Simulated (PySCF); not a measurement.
**C₂H₄BF₃S: core binding energies at several levels of theory**

Aim: compute the core binding energies of C₂H₄BF₃S (`FCSCB(F)F`) at several levels, and see how far they spread and what each costs.

The runs use PySCF 2.14.0, with density-fitted response routines of our own; the level of theory stands in each step. All values are computed, except where a source is named. Atoms are numbered from 0 throughout.

**1. The molecule as given**

11 atoms, charge 0, multiplicity 1; geometry from: GFN2-xTB. The atoms were then displaced at random by about 0.01 Å, so the start is not that level's minimum.

Bonds of the start (Å): F0–C1 1.38, C1–S2 1.83, S2–C3 1.79, C3–B4 1.58, B4–F5 1.32, B4–F6 1.32, C1–H7 1.12, C1–H8 1.11, C3–H9 1.10, C3–H10 1.10.

**2. Geometry optimisation at PBE0-D3(BJ)/def2-SVP**

What the job is given:

```
{"job": {"xc": "PBE0", "basis": "def2-SVP", "d3": "d3bj", "grid": 1, "shake": 0.01, "kind": "geom"}, "charge": 0, "multiplicity": 1}
F      1.718630    -1.109620     1.039780
C      1.656380     0.047150     0.283780
S      0.788450    -0.221150    -1.300370
C     -0.855360    -0.573800    -0.678120
B     -1.447830     0.603330     0.194360
F     -1.545720     1.849860    -0.235670
F     -1.801490     0.451210     1.458400
H      2.704500     0.345760     0.047310
H      1.146300     0.825330     0.889160
H     -1.468480    -0.714070    -1.579030
H     -0.857260    -1.529820    -0.135280
```

The run is started by

```console
$ OMP_NUM_THREADS=1 python probes_run.py task.json out
```

The driver reads the jobs from task.json and runs them one after another.

Standard output:

```text
step   0  E = -800.33010754  max force = 0.016152
step   1  E = -800.33220315  max force = 0.002317
step   2  E = -800.33230997  max force = 0.002977
step   3  E = -800.33249449  max force = 0.000875
step   4  E = -800.33286939  max force = 0.004320
step   5  E = -800.33318380  max force = 0.005340
step   6  E = -800.33434952  max force = 0.004093
step   7  E = -800.33492871  max force = 0.002703
step   8  E = -800.33534955  max force = 0.003150
step   9  E = -800.33551801  max force = 0.001570
step  10  E = -800.33554785  max force = 0.000573
step  11  E = -800.33555371  max force = 0.000657
step  12  E = -800.33555101  max force = 0.000826
step  13  E = -800.33554612  max force = 0.000619
step  14  E = -800.33554721  max force = 0.000429
step  15  E = -800.33554828  max force = 0.000197
optimisation converged
```

Run time: 98 s. Hardware: 1 thread of Arm Neoverse V1, shared host; peak memory 0.52 GiB.

Relaxation path:

| step | energy from step 0 (eV) | largest force component (eV/Å) |
| --- | --- | --- |
| 0 | 0.0000 | 0.8306 |
| 1 | -0.0570 | 0.1191 |
| 2 | -0.0599 | 0.1531 |
| 3 | -0.0650 | 0.0450 |
| 4 | -0.0752 | 0.2221 |
| 5 | -0.0837 | 0.2746 |
| 6 | -0.1154 | 0.2105 |
| 7 | -0.1312 | 0.1390 |
| 8 | -0.1426 | 0.1620 |
| 9 | -0.1472 | 0.0807 |
| 10 | -0.1480 | 0.0295 |
| 11 | -0.1482 | 0.0338 |
| 12 | -0.1481 | 0.0425 |
| 13 | -0.1480 | 0.0318 |
| 14 | -0.1480 | 0.0221 |
| 15 | -0.1481 | 0.0101 |

Distances of close pairs at the start and the end, largest changes first:

| bond | before (Å) | after (Å) | change (Å) |
| --- | --- | --- | --- |
| S2–C3 | 1.793 | 1.838 | +0.046 |
| C1–S2 | 1.826 | 1.795 | -0.031 |
| C3–B4 | 1.580 | 1.558 | -0.022 |
| F0–C1 | 1.383 | 1.364 | -0.019 |
| C1–H7 | 1.115 | 1.102 | -0.013 |
| C1–H8 | 1.110 | 1.101 | -0.009 |
| B4–F6 | 1.321 | 1.326 | +0.005 |
| B4–F5 | 1.322 | 1.319 | -0.003 |

The final coordinates are the input of the step that follows.

| at the end point | value |
| --- | --- |
| point group (found at 0.08 Å tolerance) | C1 |
| rotational constants (GHz, main isotopes) | 3.680, 1.273, 1.081 |
| dipole moment (D) | 0.30 |

**3. Core holes by ΔSCF: SCAN, X2C**

What the job is given:

```
{"job": {"kind": "xps"}, "charge": 0, "multiplicity": 1}
F      1.785854    -1.585148     0.526021
C      1.660607    -0.245305     0.303724
S      0.726508     0.115205    -1.186537
C     -0.945940    -0.409706    -0.632734
B     -1.424823     0.828050     0.183934
F     -2.071263     1.829156    -0.382074
F     -1.143712     0.957064     1.473252
H      2.655221     0.202157     0.145466
H      1.180670     0.214495     1.182028
H     -1.530563    -0.576620    -1.547392
H     -0.854413    -1.354926    -0.081256
```

With the program's defaults for keys left out, this is: delta-SCF UKS SCAN, pcX-2 on the ionised atom, pcseg-1 elsewhere, spin-free X2C.

Standard output:

```text
ground state, core basis on atom 0 (F), 153 functions
  cycle   1  E = -802.34706123  |g| = 7.73e-01
  cycle   2  E = -802.17490605  |g| = 1.33e+00
  cycle   3  E = -802.43915429  |g| = 1.13e-01
  cycle   4  E = -802.44176498  |g| = 4.20e-02
  cycle   5  E = -802.44210166  |g| = 1.36e-02
  cycle   6  E = -802.44213534  |g| = 4.26e-03
  cycle   7  E = -802.44213668  |g| = 1.07e-03
  cycle   8  E = -802.44213791  |g| = 3.75e-04
  E(ground) = -802.45251552 Eh
hole in F 1s of atom 0
  cycle   1  E = -776.08056892  |g| = 2.58e+00
  cycle   2  E = -775.20738439  |g| = 2.46e+00
  cycle   3  E = -776.53507308  |g| = 8.64e-01
  cycle   4  E = -776.83158016  |g| = 5.04e-01
  cycle   5  E = -776.97199204  |g| = 8.06e-02
  cycle   6  E = -776.97501128  |g| = 4.29e-02
  cycle   7  E = -776.97559412  |g| = 1.09e-02
  cycle   8  E = -776.97562845  |g| = 3.96e-03
  cycle   9  E = -776.97563468  |g| = 1.40e-03
  cycle  10  E = -776.97563592  |g| = 3.98e-04
  E(ion) = -776.99264954 Eh   <S^2> = 0.7579   hole on atom = 1.000   binding energy = 692.798 eV
ground state, core basis on atom 1 (C), 153 functions
  cycle   1  E = -802.40064551  |g| = 8.50e-02
  cycle   2  E = -802.39930886  |g| = 1.12e-01
  cycle   3  E = -802.40120224  |g| = 2.18e-02
  cycle   4  E = -802.40127617  |g| = 4.27e-03
  cycle   5  E = -802.40128143  |g| = 9.97e-04
  cycle   6  E = -802.40128203  |g| = 1.48e-04
  E(ground) = -802.40888438 Eh
hole in C 1s of atom 1
  cycle   1  E = -791.03663521  |g| = 1.50e+00
  cycle   2  E = -788.37724926  |g| = 2.59e+00
  cycle   3  E = -791.20829144  |g| = 9.15e-01
  cycle   4  E = -791.51853102  |g| = 4.80e-01
  cycle   5  E = -791.59079592  |g| = 1.45e-01
  cycle   6  E = -791.59743034  |g| = 4.75e-02
  cycle   7  E = -791.59860210  |g| = 1.18e-02
  cycle   8  E = -791.59866520  |g| = 7.16e-03
  cycle   9  E = -791.59869791  |g| = 2.50e-03
  cycle  10  E = -791.59870366  |g| = 1.50e-03
  cycle  11  E = -791.59870392  |g| = 9.04e-04
  cycle  12  E = -791.59870604  |g| = 2.57e-04
  E(ion) = -791.60794545 Eh   <S^2> = 0.7768   hole on atom = 1.000   binding energy = 293.909 eV
ground state, core basis on atom 2 (S), 164 functions
  cycle   1  E = -802.54626124  |g| = 4.05e-01
  cycle   2  E = -802.54616404  |g| = 4.26e-02
  cycle   3  E = -802.54555096  |g| = 6.32e-02
  cycle   4  E = -802.54658453  |g| = 6.55e-03
  cycle   5  E = -802.54658729  |g| = 2.80e-03
  cycle   6  E = -802.54658947  |g| = 3.76e-04
  E(ground) = -802.54091317 Eh
hole in S 1s of atom 2
  cycle   1  E = -710.28527385  |g| = 5.08e+00
  cycle   2  E = -710.26022615  |g| = 2.35e+00
  cycle   3  E = -710.47678150  |g| = 1.42e+00
  cycle   4  E = -711.44312001  |g| = 3.72e-01
  cycle   5  E = -711.48989584  |g| = 1.62e-01
  cycle   6  E = -711.49939729  |g| = 4.60e-02
  cycle   7  E = -711.49989437  |g| = 2.36e-02
  cycle   8  E = -711.50011144  |g| = 4.37e-03
  cycle   9  E = -711.50011751  |g| = 2.65e-03
  cycle  10  E = -711.50012029  |g| = 7.29e-04
  cycle  11  E = -711.50011880  |g| = 1.33e-04
  E(ion) = -711.48636483 Eh   <S^2> = 0.7516   hole on atom = 1.000   binding energy = 2477.720 eV
hole in S 2p of atom 2
  cycle   1  E = -795.84620327  |g| = 1.53e+00
  cycle   2  E = -795.53607991  |g| = 1.47e+00
  cycle   3  E = -796.16159990  |g| = 5.34e-01
  cycle   4  E = -796.27824886  |g| = 1.69e-01
  cycle   5  E = -796.28456528  |g| = 7.72e-02
  cycle   6  E = -796.28695131  |g| = 2.50e-02
  cycle   7  E = -796.28720156  |g| = 8.03e-03
  cycle   8  E = -796.28723383  |g| = 1.65e-03
  cycle   9  E = -796.28723438  |g| = 1.44e-03
  cycle  10  E = -796.28723568  |g| = 6.07e-04
  cycle  11  E = -796.28723595  |g| = 1.96e-04
  E(ion) = -796.28893530 Eh   <S^2> = 0.7532   hole on atom = 1.001   binding energy = 170.125 eV
  2p3/2 = 169.915 eV   2p1/2 = 171.173 eV
ground state, core basis on atom 3 (C), 153 functions
  cycle   1  E = -802.39647772  |g| = 6.26e-02
  cycle   2  E = -802.39613310  |g| = 4.54e-02
  cycle   3  E = -802.39647762  |g| = 2.84e-02
  cycle   4  E = -802.39670166  |g| = 3.83e-03
  cycle   5  E = -802.39670302  |g| = 8.12e-04
  cycle   6  E = -802.39670572  |g| = 9.53e-05
  E(ground) = -802.40523754 Eh
hole in C 1s of atom 3
  cycle   1  E = -791.11119663  |g| = 1.51e+00
  cycle   2  E = -790.11991330  |g| = 2.00e+00
  cycle   3  E = -791.59078664  |g| = 4.50e-01
  cycle   4  E = -791.65699062  |g| = 2.52e-01
  cycle   5  E = -791.68011075  |g| = 7.46e-02
  cycle   6  E = -791.68196227  |g| = 2.07e-02
  cycle   7  E = -791.68217433  |g| = 7.46e-03
  cycle   8  E = -791.68220478  |g| = 3.99e-03
  cycle   9  E = -791.68221357  |g| = 1.70e-03
  cycle  10  E = -791.68221555  |g| = 1.07e-03
  cycle  11  E = -791.68221632  |g| = 4.18e-04
  E(ion) = -791.69155725 Eh   <S^2> = 0.7739   hole on atom = 1.000   binding energy = 291.534 eV
ground state, core basis on atom 4 (B), 153 functions
  cycle   1  E = -802.39815099  |g| = 5.95e-02
  cycle   2  E = -802.39777251  |g| = 6.28e-02
  cycle   3  E = -802.39844173  |g| = 2.05e-02
  cycle   4  E = -802.39851318  |g| = 5.12e-03
  cycle   5  E = -802.39852120  |g| = 1.05e-03
  cycle   6  E = -802.39851908  |g| = 2.82e-04
  E(ground) = -802.40837853 Eh
hole in B 1s of atom 4
  cycle   1  E = -794.68002979  |g| = 1.17e+00
  cycle   2  E = -793.05578958  |g| = 1.93e+00
  cycle   3  E = -794.86776477  |g| = 5.31e-01
  cycle   4  E = -794.89850508  |g| = 4.88e-01
  cycle   5  E = -795.04850756  |g| = 1.80e-01
  cycle   6  E = -795.06674293  |g| = 7.10e-02
  cycle   7  E = -795.06819064  |g| = 2.99e-02
  cycle   8  E = -795.06873975  |g| = 1.55e-02
  cycle   9  E = -795.06893891  |g| = 6.23e-03
  cycle  10  E = -795.06898111  |g| = 6.48e-03
  cycle  11  E = -795.06901116  |g| = 2.52e-03
  cycle  12  E = -795.06901549  |g| = 1.04e-03
  cycle  13  E = -795.06901570  |g| = 3.07e-04
  E(ion) = -795.08179603 Eh   <S^2> = 0.9114   hole on atom = 1.000   binding energy = 199.366 eV
ground state, core basis on atom 5 (F), 153 functions
  cycle   1  E = -802.43981199  |g| = 1.25e-01
  cycle   2  E = -802.43891423  |g| = 9.76e-02
  cycle   3  E = -802.43957465  |g| = 6.73e-02
  cycle   4  E = -802.44017986  |g| = 4.49e-03
  cycle   5  E = -802.44018427  |g| = 8.59e-04
  cycle   6  E = -802.44018319  |g| = 1.81e-04
  E(ground) = -802.45131574 Eh
hole in F 1s of atom 5
  cycle   1  E = -776.06347131  |g| = 2.58e+00
  cycle   2  E = -775.80479624  |g| = 2.17e+00
  cycle   3  E = -776.78992569  |g| = 5.21e-01
  cycle   4  E = -776.77082885  |g| = 5.12e-01
  cycle   5  E = -776.93816595  |g| = 9.96e-02
  cycle   6  E = -776.94200243  |g| = 8.11e-02
  cycle   7  E = -776.94439009  |g| = 1.09e-02
  cycle   8  E = -776.94443607  |g| = 4.89e-03
  cycle   9  E = -776.94444898  |g| = 1.25e-03
  cycle  10  E = -776.94445093  |g| = 3.63e-04
  E(ion) = -776.96268023 Eh   <S^2> = 0.7564   hole on atom = 1.000   binding energy = 693.581 eV
```

Wall time 53 s (1 thread of Arm Neoverse V1, shared host); peak memory 0.54 GiB.

The holes in one table. −ε is the ground-state orbital energy:

| hole | stands for | environment | ΔSCF (eV; 2p as the shell's mean) | −ε (eV) | ⟨S²⟩ |
| --- | --- | --- | --- | --- | --- |
| F1s on F0 | F0 | fluorine on an sp3 carbon | 692.80 | 666.9 | 0.758 |
| C1s on C1 | C1 | sp3 CH2 bonded to F and S | 293.91 | 276.9 | 0.777 |
| S1s on S2 | S2 | sulfide sulfur | 2477.72 | 2415.6 | 0.752 |
| S2p on S2 | S2 | sulfide sulfur | 170.33 | 158.7 | 0.753 |
| C1s on C3 | C3 | sp3 CH2 bonded to B and S | 291.53 | 274.7 | 0.774 |
| B1s on B4 | B4 | boron bonded to C, 2 F | 199.37 (doubtful) | 183.1 | 0.911 |
| F1s on F5 | F5, F6 | fluorine bonded to B | 693.58 | 667.3 | 0.756 |

Each hole run stands for the others of its class of like atoms.

Doubtful: the ion did not converge, its hole moved, or its ⟨S²⟩ is well above 0.75.

With the spin-orbit splitting: S2 2p3/2 169.92, 2p1/2 171.17 eV. The table gives each 2p level as the mean over the whole 2p shell (two parts 2p3/2, one part 2p1/2), which differs a little from the single hole in the log.

**4. Core holes by ΔSCF: B3LYP, X2C**

Settings changed since step 3:

```diff
@@ -1,2 +1,2 @@
-{"job": {"kind": "xps"}, "charge": 0, "multiplicity": 1}
+{"job": {"kind": "xps", "xc": "B3LYP"}, "charge": 0, "multiplicity": 1}
 F      1.785854    -1.585148     0.526021
```

With the program's defaults for keys left out, this is: delta-SCF UKS B3LYP, pcX-2 on the ionised atom, pcseg-1 elsewhere, spin-free X2C.

Standard output:

```text
ground state, core basis on atom 0 (F), 153 functions
  cycle   1  E = -802.47662840  |g| = 7.43e-01
  cycle   2  E = -802.36011530  |g| = 1.17e+00
  cycle   3  E = -802.56593874  |g| = 6.98e-02
  cycle   4  E = -802.56677405  |g| = 3.38e-02
  cycle   5  E = -802.56698385  |g| = 8.05e-03
  cycle   6  E = -802.56699151  |g| = 2.17e-03
  cycle   7  E = -802.56699375  |g| = 3.88e-04
  E(ground) = -802.56756065 Eh
hole in F 1s of atom 0
  cycle   1  E = -776.21668339  |g| = 2.60e+00
  cycle   2  E = -775.69557883  |g| = 2.37e+00
  cycle   3  E = -776.87449668  |g| = 6.72e-01
  cycle   4  E = -777.01347110  |g| = 4.37e-01
  cycle   5  E = -777.11799861  |g| = 4.56e-02
  cycle   6  E = -777.11888235  |g| = 2.20e-02
  cycle   7  E = -777.11907182  |g| = 5.45e-03
  cycle   8  E = -777.11908255  |g| = 1.64e-03
  cycle   9  E = -777.11908440  |g| = 4.64e-04
  E(ion) = -777.11952304 Eh   <S^2> = 0.7555   hole on atom = 1.000   binding energy = 692.476 eV
ground state, core basis on atom 1 (C), 153 functions
  cycle   1  E = -802.51906361  |g| = 6.64e-02
  cycle   2  E = -802.51835338  |g| = 8.42e-02
  cycle   3  E = -802.51952027  |g| = 1.11e-02
  cycle   4  E = -802.51954070  |g| = 1.86e-03
  cycle   5  E = -802.51954001  |g| = 3.01e-04
  E(ground) = -802.52004318 Eh
hole in C 1s of atom 1
  cycle   1  E = -791.16125524  |g| = 1.51e+00
  cycle   2  E = -789.26971394  |g| = 2.42e+00
  cycle   3  E = -791.54090704  |g| = 6.06e-01
  cycle   4  E = -791.66596022  |g| = 3.75e-01
  cycle   5  E = -791.71435367  |g| = 9.53e-02
  cycle   6  E = -791.71740593  |g| = 2.29e-02
  cycle   7  E = -791.71767563  |g| = 5.10e-03
  cycle   8  E = -791.71769134  |g| = 2.82e-03
  cycle   9  E = -791.71769560  |g| = 1.04e-03
  cycle  10  E = -791.71769658  |g| = 5.15e-04
  cycle  11  E = -791.71769691  |g| = 2.42e-04
  E(ion) = -791.71807339 Eh   <S^2> = 0.7630   hole on atom = 1.000   binding energy = 293.937 eV
ground state, core basis on atom 2 (S), 164 functions
  cycle   1  E = -802.65283123  |g| = 2.24e-01
  cycle   2  E = -802.65290232  |g| = 4.64e-02
  cycle   3  E = -802.65289344  |g| = 3.69e-02
  cycle   4  E = -802.65312800  |g| = 8.54e-03
  cycle   5  E = -802.65314270  |g| = 1.62e-03
  cycle   6  E = -802.65314256  |g| = 2.19e-04
  E(ground) = -802.65384061 Eh
hole in S 1s of atom 2
  cycle   1  E = -710.47244608  |g| = 5.14e+00
  cycle   2  E = -710.69868697  |g| = 2.25e+00
  cycle   3  E = -711.17465189  |g| = 1.03e+00
  cycle   4  E = -711.62386933  |g| = 3.46e-01
  cycle   5  E = -711.67012926  |g| = 1.24e-01
  cycle   6  E = -711.67525333  |g| = 3.02e-02
  cycle   7  E = -711.67555923  |g| = 1.24e-02
  cycle   8  E = -711.67562726  |g| = 9.55e-04
  cycle   9  E = -711.67562686  |g| = 3.54e-04
  E(ion) = -711.67629631 Eh   <S^2> = 0.7516   hole on atom = 1.000   binding energy = 2475.625 eV
hole in S 2p of atom 2
  cycle   1  E = -795.98042307  |g| = 1.53e+00
  cycle   2  E = -795.86260015  |g| = 1.31e+00
  cycle   3  E = -796.35814468  |g| = 3.38e-01
  cycle   4  E = -796.40412731  |g| = 1.32e-01
  cycle   5  E = -796.40918291  |g| = 4.50e-02
  cycle   6  E = -796.41000383  |g| = 1.06e-02
  cycle   7  E = -796.41005387  |g| = 1.14e-03
  cycle   8  E = -796.41005492  |g| = 3.27e-04
  E(ion) = -796.41072293 Eh   <S^2> = 0.7518   hole on atom = 1.001   binding energy = 169.884 eV
  2p3/2 = 169.607 eV   2p1/2 = 170.841 eV
ground state, core basis on atom 3 (C), 153 functions
  cycle   1  E = -802.51598158  |g| = 4.23e-02
  cycle   2  E = -802.51594735  |g| = 1.85e-02
  cycle   3  E = -802.51595622  |g| = 1.77e-02
  cycle   4  E = -802.51603049  |g| = 1.32e-03
  cycle   5  E = -802.51603287  |g| = 3.48e-04
  E(ground) = -802.51649693 Eh
hole in C 1s of atom 3
  cycle   1  E = -791.23742902  |g| = 1.52e+00
  cycle   2  E = -790.49905284  |g| = 1.88e+00
  cycle   3  E = -791.74905653  |g| = 3.45e-01
  cycle   4  E = -791.79084353  |g| = 1.64e-01
  cycle   5  E = -791.80064108  |g| = 4.43e-02
  cycle   6  E = -791.80132053  |g| = 9.03e-03
  cycle   7  E = -791.80136383  |g| = 2.29e-03
  cycle   8  E = -791.80136882  |g| = 1.18e-03
  cycle   9  E = -791.80136980  |g| = 5.04e-04
  cycle  10  E = -791.80137022  |g| = 2.02e-04
  E(ion) = -791.80188512 Eh   <S^2> = 0.7617   hole on atom = 1.000   binding energy = 291.559 eV
ground state, core basis on atom 4 (B), 153 functions
  cycle   1  E = -802.51983920  |g| = 3.98e-02
  cycle   2  E = -802.51983160  |g| = 2.84e-02
  cycle   3  E = -802.51995410  |g| = 1.25e-02
  cycle   4  E = -802.51997497  |g| = 2.87e-03
  cycle   5  E = -802.51997907  |g| = 4.46e-04
  E(ground) = -802.52028552 Eh
hole in B 1s of atom 4
  cycle   1  E = -794.78828372  |g| = 1.17e+00
  cycle   2  E = -793.37078772  |g| = 1.81e+00
  cycle   3  E = -794.98809714  |g| = 5.17e-01
  cycle   4  E = -795.13369729  |g| = 2.56e-01
  cycle   5  E = -795.16961368  |g| = 1.12e-01
  cycle   6  E = -795.17576929  |g| = 3.11e-02
  cycle   7  E = -795.17616057  |g| = 9.29e-03
  cycle   8  E = -795.17625840  |g| = 5.71e-03
  cycle   9  E = -795.17633551  |g| = 3.33e-03
  cycle  10  E = -795.17641886  |g| = 3.11e-03
  cycle  11  E = -795.17643957  |g| = 2.24e-03
  cycle  12  E = -795.17644413  |g| = 1.04e-03
  cycle  13  E = -795.17644447  |g| = 3.95e-04
  E(ion) = -795.17672883 Eh   <S^2> = 0.8376   hole on atom = 1.000   binding energy = 199.828 eV
ground state, core basis on atom 5 (F), 153 functions
  cycle   1  E = -802.56576171  |g| = 8.61e-02
  cycle   2  E = -802.56549424  |g| = 5.82e-02
  cycle   3  E = -802.56575554  |g| = 3.95e-02
  cycle   4  E = -802.56597330  |g| = 2.77e-03
  cycle   5  E = -802.56597573  |g| = 5.11e-04
  cycle   6  E = -802.56597644  |g| = 1.20e-04
  E(ground) = -802.56647960 Eh
hole in F 1s of atom 5
  cycle   1  E = -776.19919170  |g| = 2.60e+00
  cycle   2  E = -776.20358730  |g| = 2.08e+00
  cycle   3  E = -777.03887308  |g| = 3.43e-01
  cycle   4  E = -777.04551991  |g| = 2.83e-01
  cycle   5  E = -777.08715377  |g| = 2.75e-02
  cycle   6  E = -777.08742402  |g| = 1.66e-02
  cycle   7  E = -777.08755014  |g| = 2.33e-03
  cycle   8  E = -777.08755246  |g| = 1.13e-03
  cycle   9  E = -777.08755247  |g| = 3.33e-04
  E(ion) = -777.08801486 Eh   <S^2> = 0.7543   hole on atom = 1.000   binding energy = 693.304 eV
```

Run time: 68 s. Hardware: 1 thread of Arm Neoverse V1, shared host; peak memory 0.63 GiB.

Binding energies by hole, beside the orbital energy of the ground state; the difference holds orbital relaxation and, for a density functional, its self-interaction error:

| hole | stands for | environment | ΔSCF (eV; 2p as the shell's mean) | −ε (eV) | ⟨S²⟩ |
| --- | --- | --- | --- | --- | --- |
| F1s on F0 | F0 | fluorine on an sp3 carbon | 692.48 | 672.3 | 0.756 |
| C1s on C1 | C1 | sp3 CH2 bonded to F and S | 293.94 | 280.2 | 0.763 |
| S1s on S2 | S2 | sulfide sulfur | 2475.63 | 2425.8 | 0.752 |
| S2p on S2 | S2 | sulfide sulfur | 170.02 | 160.9 | 0.752 |
| C1s on C3 | C3 | sp3 CH2 bonded to B and S | 291.56 | 278.0 | 0.762 |
| B1s on B4 | B4 | boron bonded to C, 2 F | 199.83 | 186.7 | 0.838 |
| F1s on F5 | F5, F6 | fluorine bonded to B | 693.30 | 672.8 | 0.754 |

Each hole run stands for the others of its class of like atoms.

With the spin-orbit splitting: S2 2p3/2 169.61, 2p1/2 170.84 eV. The table gives each 2p level as the mean over the whole 2p shell (two parts 2p3/2, one part 2p1/2), which differs a little from the single hole in the log.

[end of part 1 of 4]
